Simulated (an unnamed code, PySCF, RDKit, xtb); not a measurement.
# HNSeO: from the formula to a structure, part 2 of 2

Given the formula HNSeO and nothing else, which arrangement of the atoms is the most stable in the gas at 298.15 K, and what are its properties?

xtb, the unnamed code and PySCF; isolated molecules. Earlier steps stand in the parts before.

## Step 13: Frequencies after a tight-binding relaxation (GFN2-xTB)

Contents of start.xyz:

```xyz
4
c633a
N     -0.435719    -0.830109    -1.269051
O     -3.083330    -1.696969    -0.632675
Se    -1.532338    -1.465849    -0.126516
H     -0.907186    -0.661152    -2.182773
```

On the command line:

```
$ xtb start.xyz --gfn 2 --ohess tight
```

What it wrote, cut to the lines that bear on the results:

```text
* xtb version 6.7.1
[...]
          :  # basis functions                  19          :
[...]
          :  # electrons                        18          :
[...]
          :  Hamiltonian                  GFN2-xTB          :
[...]
          :  net charge                          0          :
          :  unpaired electrons                  0          :
[...]
   *** convergence criteria satisfied after 13 iterations ***
[...]
   *** GEOMETRY OPTIMIZATION CONVERGED AFTER 7 ITERATIONS ***
[...]
   *** convergence criteria satisfied after 3 iterations ***
[...]
         ::                     SUMMARY                     ::
         :::::::::::::::::::::::::::::::::::::::::::::::::::::
         :: total energy             -10.604581611816 Eh    ::
         :: gradient norm              0.000073015291 Eh/a0 ::
         :: HOMO-LUMO gap              2.208681335777 eV    ::
         ::.................................................::
         :: SCC energy               -10.650536580024 Eh    ::
         :: -> isotropic ES            0.041478315205 Eh    ::
         :: -> anisotropic ES          0.003095282726 Eh    ::
         :: -> anisotropic XC          0.006597173747 Eh    ::
         :: -> dispersion             -0.001758479718 Eh    ::
         :: repulsion energy           0.045954968208 Eh    ::
         :: add. restraining           0.000000000000 Eh    ::
         :: total charge              -0.000000000000 e     ::
         :::::::::::::::::::::::::::::::::::::::::::::::::::::
[...]
         9        2.0000           -0.4306206             -11.7178 (HOMO)
        10                         -0.3494531              -9.5091 (LUMO)
[...]
     #   Z          covCN         q      C6AA      α(0)
     1   7 N        1.770    -0.307    28.764     7.941
     2   8 O        0.855    -0.375    21.192     6.172
     3  34 Se       1.777     0.481   220.202    25.859
     4   1 H        0.871     0.201     1.099     1.641
[...]
molecular dipole:
                 x           y           z       tot (Debye)
 q only:        0.683       0.079       0.297
   full:        0.480       0.008       0.358       1.522
molecular quadrupole (traceless):
[...]
          | TOTAL ENERGY              -10.604581611817 Eh   |
          | TOTAL ENTHALPY            -10.584090200068 Eh   |
          | TOTAL FREE ENERGY         -10.614933227490 Eh   |
          | GRADIENT NORM               0.000073248498 Eh/α |
[...]
```

## Step 14: Electronic excitations (TD-PBE0/def2-SVPD)

An in-house driver calls PySCF's response routines at TD-PBE0/def2-SVPD; it has no typed input.

What it wrote:

```text
coarse grid: 20104 points
cycle   1  E = -2531.0621177659  dE = -4.402e-01  |g| = 8.936e-01  |ddm| = 2.555e+00
cycle   2  E = -2529.0175091490  dE =  2.045e+00  |g| = 2.922e+00  |ddm| = 2.960e+00
cycle   3  E = -2531.0898947324  dE = -2.072e+00  |g| = 7.522e-01  |ddm| = 2.565e+00
cycle   4  E = -2531.2206236305  dE = -1.307e-01  |g| = 2.590e-01  |ddm| = 9.171e-01
cycle   5  E = -2531.2364966105  dE = -1.587e-02  |g| = 4.894e-02  |ddm| = 2.353e-01
cycle   6  E = -2531.2370278604  dE = -5.312e-04  |g| = 1.819e-02  |ddm| = 4.002e-02
cycle   7  E = -2531.2371087355  dE = -8.088e-05  |g| = 3.143e-03  |ddm| = 1.593e-02
cycle   8  E = -2531.2371105840  dE = -1.849e-06  |g| = 6.711e-04  |ddm| = 2.130e-03
final grid: 40648 points
cycle   9  E = -2531.2370881959  dE =  7.016e-07  |g| = 1.883e-03  |ddm| = 1.976e-03
cycle  10  E = -2531.2370781585  dE =  1.004e-05  |g| = 6.874e-03  |ddm| = 6.752e-03
cycle  11  E = -2531.2370889834  dE = -1.082e-05  |g| = 2.298e-04  |ddm| = 5.349e-03
cycle  12  E = -2531.2370889913  dE = -7.899e-09  |g| = 6.908e-05  |ddm| = 2.348e-04
cycle  13  E = -2531.2370889924  dE = -1.050e-09  |g| = 6.652e-06  |ddm| = 6.342e-05
cycle  14  E = -2531.2370889924  dE =  5.457e-12  |g| = 2.205e-06  |ddm| = 6.132e-06
converged SCF energy = -2531.2370889924

Static polarisability (au): isotropic 38.237, principal 27.191 35.131 52.389

Singlet excitations
state   eV       nm        f      main configurations
  1   2.9776    416.4   0.00020   H->L 0.99
  2   4.3802    283.1   0.00410   H-2->L 0.99
  3   4.5211    274.2   0.06266   H-1->L 0.88
  4   6.1898    200.3   0.00183   H-4->L 0.98
  5   6.5703    188.7   0.00001   H-1->L+1 0.96
  6   6.6311    187.0   0.01352   H->L+1 0.76, H-3->L 0.12
  7   7.3243    169.3   0.02371   H-1->L+2 0.97
  8   7.3540    168.6   0.08247   H-3->L 0.79, H->L+1 0.10

Triplet excitations (Tamm-Dancoff, eV): 1.9824 2.4098 3.5365
```

The roots found:

| excited state | energy (eV) | strength |
| --- | --- | --- |
| 1 | 2.978 | 0.0002 |
| 2 | 4.380 | 0.0041 |
| 3 | 4.521 | 0.0627 |
| 4 | 6.190 | 0.0018 |
| 5 | 6.570 | 0.0000 |
| 6 | 6.631 | 0.0135 |
| 7 | 7.324 | 0.0237 |
| 8 | 7.354 | 0.0825 |

## Step 15: NMR shieldings (GIAO PBE0/pcSseg-1)

An in-house driver calls PySCF's response routines at GIAO PBE0/pcSseg-1; it has no typed input.

What it wrote:

```text
coarse grid: 20104 points
cycle   1  E = -2531.1413561417  dE = -5.182e-01  |g| = 1.208e+00  |ddm| = 2.377e+00
cycle   2  E = -2528.9278033836  dE =  2.214e+00  |g| = 3.128e+00  |ddm| = 2.971e+00
cycle   3  E = -2531.0140170570  dE = -2.086e+00  |g| = 1.159e+00  |ddm| = 2.810e+00
cycle   4  E = -2531.3218109255  dE = -3.078e-01  |g| = 3.349e-01  |ddm| = 1.040e+00
cycle   5  E = -2531.3457820901  dE = -2.397e-02  |g| = 1.263e-01  |ddm| = 3.413e-01
cycle   6  E = -2531.3491645157  dE = -3.382e-03  |g| = 3.209e-02  |ddm| = 8.810e-02
cycle   7  E = -2531.3493796464  dE = -2.151e-04  |g| = 1.027e-02  |ddm| = 2.057e-02
cycle   8  E = -2531.3494028180  dE = -2.317e-05  |g| = 1.236e-03  |ddm| = 7.519e-03
cycle   9  E = -2531.3494031718  dE = -3.538e-07  |g| = 2.144e-04  |ddm| = 1.132e-03
final grid: 40648 points
cycle  10  E = -2531.3493932158  dE =  5.807e-08  |g| = 6.103e-04  |ddm| = 5.683e-04
cycle  11  E = -2531.3493922890  dE =  9.269e-07  |g| = 2.170e-03  |ddm| = 1.745e-03
cycle  12  E = -2531.3493932882  dE = -9.992e-07  |g| = 1.695e-04  |ddm| = 1.409e-03
cycle  13  E = -2531.3493932950  dE = -6.821e-09  |g| = 3.032e-05  |ddm| = 1.339e-04
cycle  14  E = -2531.3493932951  dE = -1.437e-10  |g| = 7.927e-06  |ddm| = 1.773e-05
converged SCF energy = -2531.3493932951

GIAO shielding tensors (ppm)
atom      isotropic    diamagn.    paramagn.     s11        s22        s33       span
  0 N     -281.940     322.076    -604.016   -836.580   -153.012    143.772    980.352
  1 O     -547.394     399.927    -947.321   -953.469   -834.101    145.388   1098.857
  2 Se    -370.996    2994.321   -3365.317   -989.167   -657.774    533.954   1523.121
  3 H       13.486      28.286     -14.801     -9.900     23.242     27.115     37.014
```

Isotropic shieldings, averaged over atoms that the bond graph makes equivalent (absolute, not shifts; non-relativistic, which misses 10 ppm and more beside bromine and heavier atoms):

| atoms | shielding (ppm) |
| --- | --- |
| N1 | -281.9 |
| O2 | -547.4 |
| Se3 | -371.0 |
| H4 | 13.49 |

## Step 16: The cation at the same geometry (PBE0/def2-TZVPD)

Contents of input.yaml:

```yaml
crystal:
  periodic: [false, false, false]
  atoms:
    - {symbol: N, position_ang: [-0.435719, -0.830109, -1.269051]}
    - {symbol: O, position_ang: [-3.083330, -1.696969, -0.632675]}
    - {symbol: Se, position_ang: [-1.532338, -1.465849, -0.126516]}
    - {symbol: H, position_ang: [-0.907186, -0.661152, -2.182773]}
basis:
  gaussian:
    orbitals: def2-TZVPD
total_charge: 1
magnetization:
  spin_polarized: true
  initial_magnetization: 1
hamiltonian:
  xc: pbe0
```

On the command line:

```
$ dft run input.yaml --threads 1 --pin off --max-ram 2610MiB --events-out events.jsonl --progress --plain --runs-dir runs
```

What it wrote, cut to the lines that bear on the results:

```text
Warning: RAYON_NUM_THREADS=1 ignored (pool sized by the plan → 1); use --threads N
Functional definition: PBE0
  name "PBE0"
[...]
867 factors; their error is unknown
[...]
mean field -68879.88635198 eV, -2531.2891349713 hartree, gradient 3.2e-6 eV, S^2 0.882442; 10 other end points of the search recorded, 0 dependent functions left out
reference -68879.88638107 eV, -2531.2891360404 hartree; 25, 24 occupied and 118, 119 virtual orbitals, 867 factors
Total energy: -68879.88638107 eV, -2531.2891360404 hartree
```

Run time: 68 s. Hardware: 1 thread of AMD EPYC (Zen 3), shared host.

Difference from the parent: 10.78 eV.

## Step 17: The anion at the same geometry (PBE0/def2-TZVPD)

input.yaml: that of step 16 with these lines changed.

```diff
@@ -8,9 +8,6 @@
 basis:
-  gaussian:
-    orbitals: def2-TZVPD
-total_charge: 1
-magnetization:
-  spin_polarized: true
-  initial_magnetization: 1
-hamiltonian:
-  xc: pbe0
+  gaussian: {orbitals: def2-TZVPD}
+total_charge: -1
+magnetization: {spin_polarized: true, initial_magnetization: 1}
+hamiltonian: {xc: {name: PBE0}}
+scf: {lower_state_search: off}
```

On the command line:

```
$ dft run input.yaml --threads 1 --pin off --max-ram 2610MiB --events-out events.jsonl --progress --plain --runs-dir runs
```

What it wrote, cut to the lines that bear on the results:

```text
Warning: RAYON_NUM_THREADS=1 ignored (pool sized by the plan → 1); use --threads N
Functional definition: PBE0
  name "PBE0"
[...]
867 factors; their error is unknown
[...]
mean field -68892.03955595 eV, -2531.7357569797 hartree, gradient 7.6e-6 eV, S^2 0.757163; 0 other end points of the search recorded, 0 dependent functions left out
reference -68892.03959476 eV, -2531.7357584059 hartree; 26, 25 occupied and 117, 118 virtual orbitals, 867 factors
Total energy: -68892.03959476 eV, -2531.7357584059 hartree
Checks for a lower state left out: stability, starts, cluster_reference, orbital_swaps, neighbouring_geometries, increment
```

Wall time 5.1 s (1 thread of AMD EPYC (Zen 3), shared host).

Parent less the species with the added electron: 1.37 eV.

## Step 18: The triplet at the same geometry (PBE0/def2-TZVPD)

Contents of input.yaml:

```yaml
crystal:
  periodic: [false, false, false]
  atoms:
    - {symbol: "N", position_ang: [-0.435719, -0.830109, -1.269051]}
    - {symbol: O, position_ang: [-3.083330, -1.696969, -0.632675]}
    - {symbol: Se, position_ang: [-1.532338, -1.465849, -0.126516]}
    - {symbol: H, position_ang: [-0.907186, -0.661152, -2.182773]}
basis:
  gaussian:
    orbitals: def2-TZVPD
magnetization:
  spin_polarized: true
  initial_magnetization: 2
hamiltonian:
  xc: {name: PBE0}
```

On the command line:

```
$ dft run input.yaml --threads 1 --pin off --max-ram 2610MiB --events-out events.jsonl --progress --plain --runs-dir runs
```

What it wrote:

```text
Warning: RAYON_NUM_THREADS=1 ignored (pool sized by the plan → 1); use --threads N
Functional definition: PBE0
  name "PBE0"
  parameter a = 0.25
  parameter kappa = 0.804
  parameter beta = 0.06672455060314922
  exchange = (1 - a)*pbe_x(kappa = kappa, mu = beta*pi^2/3) + a*exact_x
  correlation = pbe_c(beta = beta)
867 factors; their error is unknown
mean field evaluation 1: about -68877.9384 eV, gradient 5.0e1 eV
mean field evaluation 2: about -68846.1327 eV, gradient 9.6e1 eV
mean field evaluation 4: about -68884.9582 eV, gradient 2.7e1 eV
mean field evaluation 8: about -68888.0780 eV, gradient 2.3e-1 eV
mean field evaluation 16: about -68888.3712 eV, gradient 3.9e-3 eV
mean field evaluation 32: about -68888.7766 eV, gradient 1.3e-5 eV
mean field -68888.77662043 eV, -2531.6158463110 hartree, gradient 2.9e-6 eV, S^2 2.011396; 2 other end points of the search recorded, 0 dependent functions left out
reference -68888.77665715 eV, -2531.6158476604 hartree; 26, 24 occupied and 117, 119 virtual orbitals, 867 factors
Total energy: -68888.77665715 eV, -2531.6158476604 hartree
```

It took 24 s on 1 thread of AMD EPYC (Zen 3), shared host; peak memory 0.51 GiB.

It lies 1.89 eV above the singlet.

## Step 19: Stability of the closed-shell solution (PBE0/def2-SVP)

Contents of input.py:

```python
from pyscf import gto, dft

system = gto.Mole()
system.atom = [
    ('N', (-0.435719, -0.830109, -1.269051)),
    ('O', (-3.083330, -1.696969, -0.632675)),
    ('Se', (-1.532338, -1.465849, -0.126516)),
    ('H', (-0.907186, -0.661152, -2.182773)),
]
system.max_memory = 1860
system.spin = 0
system.basis = 'def2-svp'
system.verbose = 3
system.build()

mf = dft.RKS(system)
mf.xc = 'pbe0'
mf = mf.density_fit(auxbasis='def2-universal-jkfit')
mf.max_cycle = 100
mf.grids.level = 3
mf.kernel()
if not mf.converged:
    mf = mf.newton().run(mf.mo_coeff, mf.mo_occ)

etot = mf.e_tot
print('E = %.10f Eh' % etot)
mo_i, mo_e, stable_i, stable_e = mf.stability(internal=True, external=True, return_status=True)
print('stable: internal', stable_i, 'external', stable_e)
```

On the command line:

```
$ OMP_NUM_THREADS=1 python input.py
```

What it wrote:

```text
converged SCF energy = -2531.21574132535
E = -2531.2157413254 Eh
<class 'pyscf.df.df_jk.DFRKS'> wavefunction is stable in the internal stability analysis
<class 'pyscf.df.df_jk.DFRKS'> wavefunction is stable in the real -> complex stability analysis
<class 'pyscf.df.df_jk.DFRKS'> wavefunction is stable in the RHF/RKS -> UHF/UKS stability analysis
stable: internal True external True
```

## Step 20: Results

This closing draws on all 2 parts.

| quantity | value |
| --- | --- |
| lowest structure found | N=[Se]=O, singlet, Cs |
| next finalist | O=N[SeH], singlet, 8.5 kcal/mol higher in G |
| share at equilibrium, among the finalists | 100.0 % |
| funnel | 26 starts, 12 minima at GFN2-xTB, 12 screening runs, 6 relaxed, 3 ranked |
| harmonic wavenumbers, lowest and highest (PBE-D3(BJ)/def2-SVP) | 307 and 3328 cm⁻¹ |
| rotational constants, same geometry | 0.8645, 0.2685, 0.2049 cm⁻¹ |
| dipole moment (PBE0/def2-TZVPD) | 1.28 D |
| HOMO energy (PBE0/def2-TZVPD) | -8.56 eV |
| LUMO energy (PBE0/def2-TZVPD) | -3.64 eV |
| HOMO–LUMO gap (PBE0/def2-TZVPD) | 4.92 eV |
| lowest excitation (TD-PBE0/def2-SVPD) | 2.98 eV (f = 0.000) |
| strongest of the states computed, same level | 7.35 eV (f = 0.082) |
| lowest triplet excitation, same level, Tamm-Dancoff | 1.98 eV |
| vertical ionisation energy | 10.78 eV |
| vertical electron affinity | 1.37 eV |
| vertical triplet less singlet | +1.89 eV |

In words: The search ends on `N=[Se]=O`. The margin of 8.5 kcal/mol over the next finalist is beyond the usual error of the last level; it says nothing of structures that weren't ranked. GFN2-xTB and MP2/def2-TZVPP already put its bonding pattern lowest among the structures in one piece; HF/STO-3G, PBE-D3(BJ)/def2-SVP and HF/def2-TZVPP favour the singlet O=N[SeH]; r2SCAN-D4/def2-SVP favours the singlet [O][NH][Se] ‡. A large T1 diagnostic among the finalists warns that one reference determinant may not suffice. It concerns: the winner; the finalist O=N[SeH] (singlet); the finalist [O][NH][Se] ‡ (singlet). The search is not exhaustive (a finite list of starts, one conformer a finalist), so a lower isomer can't be ruled out. The lowest isomer need not be the one that is made and kept in a bottle, which depends on barriers.

‡ marks the bonded skeleton alone, with all bonds drawn single: no Lewis structure was assigned that passes a check against the bond lengths.
